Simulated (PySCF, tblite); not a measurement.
# C₅H₁₁FSeSi: geometry, infrared bands and NMR shifts

Wanted: the infrared bands and NMR shifts of C₅H₁₁FSeSi (`CC1(C)C[Si@@H](CF)[Se]1`), by calculation.

The runs use tblite 0.8.0 and PySCF 2.14.0, with density-fitted response routines of our own; the level of theory stands in each step. All values are computed, except where a source is named. Atoms are numbered from 0 throughout.

### 1 The starting structure

19 atoms, charge 0, multiplicity 1; geometry from: force field or distance geometry start.

Bonds of the start (Å): C0–C1 1.49, C1–C2 1.50, C1–C3 1.51, C3–Si4 1.84, Si4–C5 1.84, C5–F6 1.38, Si4–Se7 2.26, Se7–C1 1.93, C0–H8 1.12, C0–H9 1.10, C0–H10 1.12, C2–H11 1.09, C2–H12 1.11, C2–H13 1.11, C3–H14 1.13, C3–H15 1.13, Si4–H16 1.46, C5–H17 1.12, C5–H18 1.12.

### 2 Geometry optimisation with GFN2-xTB

Job settings and geometry (Å):

```
{"job": {"kind": "relax", "xc": "GFN2-xTB", "basis": "xTB"}, "charge": 0, "multiplicity": 1}
C     -1.976800     1.075400    -0.124800
C     -1.036200    -0.074700    -0.165200
C     -1.751300    -1.371900     0.098800
C      0.168300     0.012200     0.746800
Si     1.528700     0.771300    -0.223200
C      3.115000    -0.148200    -0.356900
F      3.786100    -0.296000     0.834600
Se     0.050500     0.011600    -1.752600
H     -2.500300     1.087800    -1.114700
H     -1.471900     2.053800    -0.034700
H     -2.806900     0.958800     0.623000
H     -1.149700    -2.258100    -0.120400
H     -2.699300    -1.410100    -0.472200
H     -1.975800    -1.399500     1.189700
H     -0.058900     0.564800     1.703900
H      0.459800    -1.036000     1.055300
H      1.595900     2.215400    -0.032600
H      2.919500    -1.155400    -0.811900
H      3.793600     0.408000    -1.050300
```

Started as:

```
$ OMP_NUM_THREADS=1 python probes_run.py task.json out
```

The driver reads the jobs from task.json and runs them one after another.

Output:

```text
step      E/eV     max force
  0    -705.52789    4.089
  1    -705.94096    1.784
  2    -706.05810    0.943
  3    -706.12867    0.629
  4    -706.16138    0.348
  5    -706.17414    0.346
  6    -706.18689    0.301
  7    -706.19890    0.265
  8    -706.20863    0.253
  9    -706.21709    0.252
 10    -706.22560    0.321
 11    -706.23414    0.337
 12    -706.24228    0.258
 13    -706.24973    0.224
 14    -706.25663    0.203
 15    -706.26316    0.276
 16    -706.26967    0.274
 17    -706.27642    0.226
 18    -706.28285    0.220
 19    -706.28784    0.172
 20    -706.29129    0.138
 21    -706.29396    0.161
 22    -706.29608    0.112
 23    -706.29771    0.097
 24    -706.29917    0.094
 25    -706.30083    0.142
 26    -706.30262    0.136
 27    -706.30414    0.081
 28    -706.30529    0.082
 29    -706.30649    0.124
 30    -706.30818    0.173
 31    -706.31015    0.159
 32    -706.31174    0.096
 33    -706.31272    0.072
 34    -706.31341    0.084
 35    -706.31411    0.094
 36    -706.31481    0.070
 37    -706.31544    0.062
 38    -706.31611    0.073
 39    -706.31698    0.102
 40    -706.31799    0.099
 41    -706.31892    0.088
 42    -706.31969    0.071
 43    -706.32039    0.074
 44    -706.32103    0.078
 45    -706.32147    0.044
 46    -706.32168    0.029
 47    -706.32182    0.030
 48    -706.32197    0.043
 49    -706.32213    0.041
 50    -706.32227    0.025
 51    -706.32240    0.028
 52    -706.32258    0.046
 53    -706.32289    0.070
 54    -706.32328    0.071
 55    -706.32368    0.043
 56    -706.32403    0.041
 57    -706.32439    0.055
 58    -706.32480    0.078
 59    -706.32528    0.074
 60    -706.32571    0.043
 61    -706.32600    0.037
 62    -706.32620    0.040
 63    -706.32638    0.038
 64    -706.32657    0.035
 65    -706.32678    0.040
 66    -706.32699    0.047
 67    -706.32721    0.030
 68    -706.32741    0.031
 69    -706.32762    0.042
 70    -706.32782    0.049
 71    -706.32814    0.042
 72    -706.32847    0.045
 73    -706.32886    0.044
 74    -706.32934    0.066
 75    -706.32990    0.074
 76    -706.32999    0.130
 77    -706.33073    0.052
 78    -706.33104    0.031
 79    -706.33135    0.041
 80    -706.33170    0.062
 81    -706.33199    0.057
 82    -706.33229    0.042
 83    -706.33252    0.034
 84    -706.33273    0.038
 85    -706.33295    0.033
 86    -706.33314    0.030
 87    -706.33327    0.029
 88    -706.33338    0.029
 89    -706.33350    0.028
 90    -706.33362    0.018
 91    -706.33369    0.019
 92    -706.33373    0.020
 93    -706.33381    0.024
 94    -706.33390    0.023
 95    -706.33398    0.013
 96    -706.33401    0.010
 97    -706.33403    0.009
```

Step by step: (not every step is listed)

| step | energy from step 0 (eV) | largest force (eV/Å) |
| --- | --- | --- |
| 0 | 0.0000 | 4.0893 |
| 1 | -0.4131 | 1.7838 |
| 2 | -0.5302 | 0.9435 |
| 3 | -0.6008 | 0.6290 |
| 4 | -0.6335 | 0.3480 |
| 5 | -0.6463 | 0.3463 |
| 6 | -0.6590 | 0.3010 |
| 7 | -0.6710 | 0.2652 |
| 8 | -0.6807 | 0.2528 |
| 16 | -0.7418 | 0.2743 |
| 24 | -0.7713 | 0.0942 |
| 32 | -0.7839 | 0.0957 |
| 40 | -0.7901 | 0.0993 |
| 48 | -0.7941 | 0.0430 |
| 56 | -0.7961 | 0.0408 |
| 64 | -0.7987 | 0.0355 |
| 72 | -0.8006 | 0.0447 |
| 80 | -0.8038 | 0.0621 |
| 88 | -0.8055 | 0.0294 |
| 92 | -0.8058 | 0.0196 |
| 93 | -0.8059 | 0.0244 |
| 94 | -0.8060 | 0.0226 |
| 95 | -0.8061 | 0.0133 |
| 96 | -0.8061 | 0.0104 |
| 97 | -0.8061 | 0.0086 |

Distances of close pairs at the start and the end, largest changes first:

| bond | before (Å) | after (Å) | change (Å) |
| --- | --- | --- | --- |
| C1–Se7 | 1.926 | 2.058 | +0.132 |
| Si4–C5 | 1.838 | 1.916 | +0.078 |
| C3–Si4 | 1.835 | 1.902 | +0.067 |
| C3–H15 | 1.131 | 1.091 | -0.040 |
| C3–H14 | 1.128 | 1.088 | -0.040 |
| C0–H10 | 1.123 | 1.090 | -0.033 |
| C0–H8 | 1.120 | 1.088 | -0.032 |
| Si4–Se7 | 2.259 | 2.289 | +0.030 |

The end geometry stands in the next job.

### 3 Infrared spectrum with GFN2-xTB

Job settings and geometry (Å):

```
{"job": {"kind": "ir", "xc": "GFN2-xTB", "basis": "xTB"}, "charge": 0, "multiplicity": 1}
C     -1.981145     1.091939    -0.005338
C     -1.032256    -0.084185    -0.126487
C     -1.772619    -1.404365    -0.077800
C      0.123775     0.010789     0.886873
Si     1.460164     0.728561    -0.260601
C      3.139807    -0.188629    -0.359762
F      3.985790     0.275134     0.622326
Se    -0.005429     0.096315    -1.900700
H     -2.713102     1.077127    -0.810459
H     -1.435722     2.032711    -0.050531
H     -2.512793     1.041991     0.944757
H     -1.088427    -2.237038    -0.228142
H     -2.534051    -1.442600    -0.854692
H     -2.255851    -1.519951     0.892303
H     -0.151587     0.611792     1.751547
H      0.389180    -0.981186     1.253959
H      1.685907     2.172399    -0.154984
H      3.050826    -1.268089    -0.216077
H      3.637729    -0.003465    -1.313655
```

Output:

```text
mode    cm-1     km/mol
  1      34.9      3.88
  2      49.1      4.05
  3      88.7      6.08
  4     157.9      4.47
  5     217.9      0.71
  6     224.0      3.28
  7     234.9      0.32
  8     250.7      0.41
  9     273.4      1.85
 10     284.9      2.92
 11     379.2      3.86
 12     398.5     32.73
 13     417.7      3.09
 14     498.6      7.46
 15     526.5    179.55
 16     620.9    174.13
 17     680.1     27.69
 18     735.9     24.47
 19     757.2     52.78
 20     804.1     91.15
 21     850.1     13.78
 22     960.2      0.15
 23     977.6      6.24
 24     996.2      3.67
 25    1033.9     49.52
 26    1047.3     12.36
 27    1106.8     70.19
 28    1191.3      5.02
 29    1195.6     27.35
 30    1227.9     36.81
 31    1250.3     12.12
 32    1268.8      0.80
 33    1397.8     15.10
 34    1411.5      7.63
 35    1434.3      2.91
 36    1456.7      4.27
 37    1475.9      2.79
 38    1482.7      0.50
 39    1487.2      5.14
 40    1496.4      1.30
 41    2233.4    268.58
 42    2954.1     23.44
 43    2964.5     20.41
 44    2979.6     18.75
 45    2998.6      1.28
 46    2999.5      3.40
 47    3004.4     78.93
 48    3022.1     12.03
 49    3025.7     27.55
 50    3029.6     13.52
 51    3030.3     15.75
```

The strongest bands and the atoms that carry them (share of the mass-weighted mode):

| cm⁻¹ | km/mol | atoms |
| --- | --- | --- |
| 526 | 179.6 | H16 82 % |
| 621 | 174.1 | H16 70 % |
| 757 | 52.8 | C3 18 %, H15 16 %, H17 16 %, H14 16 % |
| 804 | 91.2 | Si4 33 %, C3 30 %, H14 11 % |
| 1034 | 49.5 | C5 52 %, F6 40 % |
| 1107 | 70.2 | C1 21 %, H10 16 %, H13 14 % |
| 2233 | 268.6 | H16 97 % |
| 3004 | 78.9 | H13 43 %, H10 34 %, H14 14 % |

### 4 Nuclear shieldings: PBE0/pcSseg-1

Settings changed since step 3:

```diff
@@ -1,2 +1,2 @@
-{"job": {"kind": "ir", "xc": "GFN2-xTB", "basis": "xTB"}, "charge": 0, "multiplicity": 1}
+{"job": {"kind": "nmr", "xc": "PBE0", "basis": "pcSseg-1"}, "charge": 0, "multiplicity": 1}
 C     -1.981145     1.091939    -0.005338
```

Level: GIAO PBE0/pcSseg-1 NMR shielding, non-relativistic, gas phase.

Output:

```text
coarse grid: 72136 points
cycle   1  E = -2986.9428793047  dE = -2.636e-01  |g| = 8.475e-01  |ddm| = 4.041e+00
cycle   2  E = -2986.9207634484  dE =  2.212e-02  |g| = 7.773e-01  |ddm| = 9.876e-01
cycle   3  E = -2987.0129055435  dE = -9.214e-02  |g| = 2.009e-01  |ddm| = 6.384e-01
cycle   4  E = -2987.0192209428  dE = -6.315e-03  |g| = 4.786e-02  |ddm| = 1.597e-01
cycle   5  E = -2987.0196487760  dE = -4.278e-04  |g| = 1.669e-02  |ddm| = 4.844e-02
cycle   6  E = -2987.0197045312  dE = -5.576e-05  |g| = 3.685e-03  |ddm| = 1.708e-02
cycle   7  E = -2987.0197073677  dE = -2.837e-06  |g| = 1.258e-03  |ddm| = 4.814e-03
final grid: 151736 points
cycle   8  E = -2987.0197354947  dE =  5.137e-07  |g| = 1.958e-03  |ddm| = 4.093e-03
cycle   9  E = -2987.0197335690  dE =  1.926e-06  |g| = 3.328e-03  |ddm| = 5.724e-03
cycle  10  E = -2987.0197365424  dE = -2.973e-06  |g| = 2.533e-04  |ddm| = 3.602e-03
cycle  11  E = -2987.0197365541  dE = -1.173e-08  |g| = 3.050e-05  |ddm| = 1.985e-04
cycle  12  E = -2987.0197365543  dE = -1.592e-10  |g| = 6.119e-06  |ddm| = 2.535e-05
converged SCF energy = -2987.0197365543

GIAO shielding tensors (ppm)
atom      isotropic    diamagn.    paramagn.     s11        s22        s33       span
  0 C      145.817     247.013    -101.196    122.271    137.981    177.198     54.927
  1 C      125.329     248.216    -122.888    101.918    113.472    160.595     58.677
  2 C      145.388     246.102    -100.714    126.953    128.745    180.464     53.511
  3 C      150.647     252.871    -102.224    121.866    140.806    189.269     67.403
  4 Si     377.761     879.241    -501.480    315.556    348.636    469.090    153.534
  5 C      103.847     249.422    -145.574     58.045     80.646    172.851    114.806
  6 F      470.213     469.324       0.889    430.006    479.598    501.034     71.028
  7 Se    1643.441    3004.428   -1360.987    972.350   1394.274   2563.700   1591.350
  8 H       29.834      30.772      -0.937     26.217     27.794     35.492      9.274
  9 H       29.246      30.550      -1.304     25.415     28.572     33.751      8.335
 10 H       30.308      30.452      -0.145     26.338     27.354     37.231     10.893
 11 H       29.553      30.765      -1.213     25.451     28.810     34.397      8.946
 12 H       30.064      30.615      -0.551     26.542     27.475     36.176      9.633
 13 H       30.304      30.242       0.062     26.364     27.500     37.047     10.683
 14 H       29.817      32.469      -2.652     25.646     27.628     36.176     10.530
 15 H       29.326      33.126      -3.800     25.758     28.319     33.903      8.144
 16 H       26.031      28.383      -2.352     21.897     25.090     31.105      9.208
 17 H       26.634      30.104      -3.470     22.447     27.308     30.147      7.700
 18 H       26.673      27.859      -1.186     22.345     28.095     29.579      7.234
```

Wall time 88 s (1 thread of Arm Neoverse N1, shared host); peak memory 0.99 GiB.

The references, computed at this level on geometries of the same kind, shield at (ppm): 1H TMS 31.72, 13C TMS 186.9, 29Si TMS 349.2, 19F CFCl3 170.9, 77Se Me2Se 1758. Their shielding less the atom's gives the shift. The references are single molecules in the gas phase, so shifts against H2O, NH3, PH3, H3PO4 or CFCl3 are not on the usual liquid scales and can be off by tens of ppm. Atoms listed in one row are averaged.

| atoms | environment | σ (ppm) | δ (ppm) |
| --- | --- | --- | --- |
| C5 | sp3 CH2 bonded to F and Si | 103.8 | 83.1 |
| C1 | fully substituted sp3 carbon bonded to Se | 125.3 | 61.6 |
| C2 | methyl carbon | 145.4 | 41.5 |
| C0 | methyl carbon | 145.8 | 41.1 |
| C3 | sp3 CH2 bonded to Si | 150.6 | 36.3 |
| H16 | hydrogen on a silicon bonded to 2 C, Se, in a 4-membered ring | 26.03 | 5.69 |
| H17 | hydrogen on an sp3 CH2 bonded to F and Si | 26.63 | 5.08 |
| H18 | hydrogen on an sp3 CH2 bonded to F and Si | 26.67 | 5.04 |
| H15 | hydrogen on an sp3 CH2 bonded to Si | 29.33 | 2.39 |
| H8, H9, H10 | hydrogen on a methyl carbon | 29.80 | 1.92 |
| H14 | hydrogen on an sp3 CH2 bonded to Si | 29.82 | 1.90 |
| H11, H12, H13 | hydrogen on a methyl carbon | 29.97 | 1.74 |
| Si4 | silicon bonded to 2 C, Se, H, in a 4-membered ring | 377.8 | -28.6 |
| F6 | fluorine on an sp3 carbon | 470.2 | -299.3 |
| Se7 | selenium bonded to C, Si, in a 4-membered ring | 1643 | 115 |

The run also stored atomic charges by several schemes (e):

| atoms | Mulliken | IAO | Hirshfeld | ESP fit |
| --- | --- | --- | --- | --- |
| C0 | -0.10 | -0.41 | -0.13 | -0.66 |
| C1 | -0.62 | 0.01 | 0.03 | 0.44 |
| C2 | -0.11 | -0.42 | -0.13 | -0.57 |
| C3 | -0.39 | -0.54 | -0.17 | -0.56 |
| Si4 | 0.81 | 0.79 | 0.33 | 0.47 |
| C5 | -0.14 | -0.24 | -0.07 | -0.06 |
| F6 | -0.34 | -0.32 | -0.13 | -0.22 |
| Se7 | -0.33 | -0.22 | -0.09 | -0.31 |

Mayer bond orders: C0–C1 0.97, C1–C2 1.01, C1–C3 0.92, C3–Si4 0.92, Si4–C5 0.91, C5–F6 0.84, Si4–Se7 0.94, Se7–C1 1.00.

Ring of atoms C1, C3, Si4, Se7: NICS(0) -3.5, NICS(1) -0.6, NICS(1)zz 8.0 ppm (means of both faces).

### 5 What came out

| quantity | value |
| --- | --- |
| strongest single infrared mode (GFN2-xTB) | 2233 cm⁻¹, 269 km/mol |
| zero-point energy (GFN2-xTB) | 92.4 kcal/mol |
| 13C shifts against TMS (PBE0/pcSseg-1) | 83.1, 61.6, 41.5, 41.1, 36.3 ppm |
| 1H shifts against TMS (PBE0/pcSseg-1, means over atoms taken as alike) | 5.69, 5.08, 5.04, 2.39, 1.92, 1.90, 1.74 ppm |
| 29Si shifts against TMS (PBE0/pcSseg-1) | -28.6 ppm |
| 19F shifts against CFCl3 (PBE0/pcSseg-1) | -299.3 ppm |
| 77Se shifts against Me2Se (PBE0/pcSseg-1) | 115 ppm |

**Reading.** Over 97 steps the energy fell by 0.806 eV; of the close pairs, C1–Se7 changed most, 1.926 to 2.058 Å. No mode is imaginary among the 51: a minimum at this level. The strongest single mode, at 2233 cm⁻¹, moves mainly H16. GFN2-xTB is a fitted tight-binding method: band positions and strengths are rough. Its intensities can rank the bands wrongly. C5 (sp3 CH2 bonded to F and Si) lies farthest downfield among carbon, at 83.1 ppm; pulled downfield by the heteroatom. At PBE0/pcSseg-1: The widest tensor belongs to Se7: span 1591 ppm, with a paramagnetic part of -1361 ppm. Spin-orbit coupling is left out, which matters for shieldings and couplings at and beside the heavy atoms.
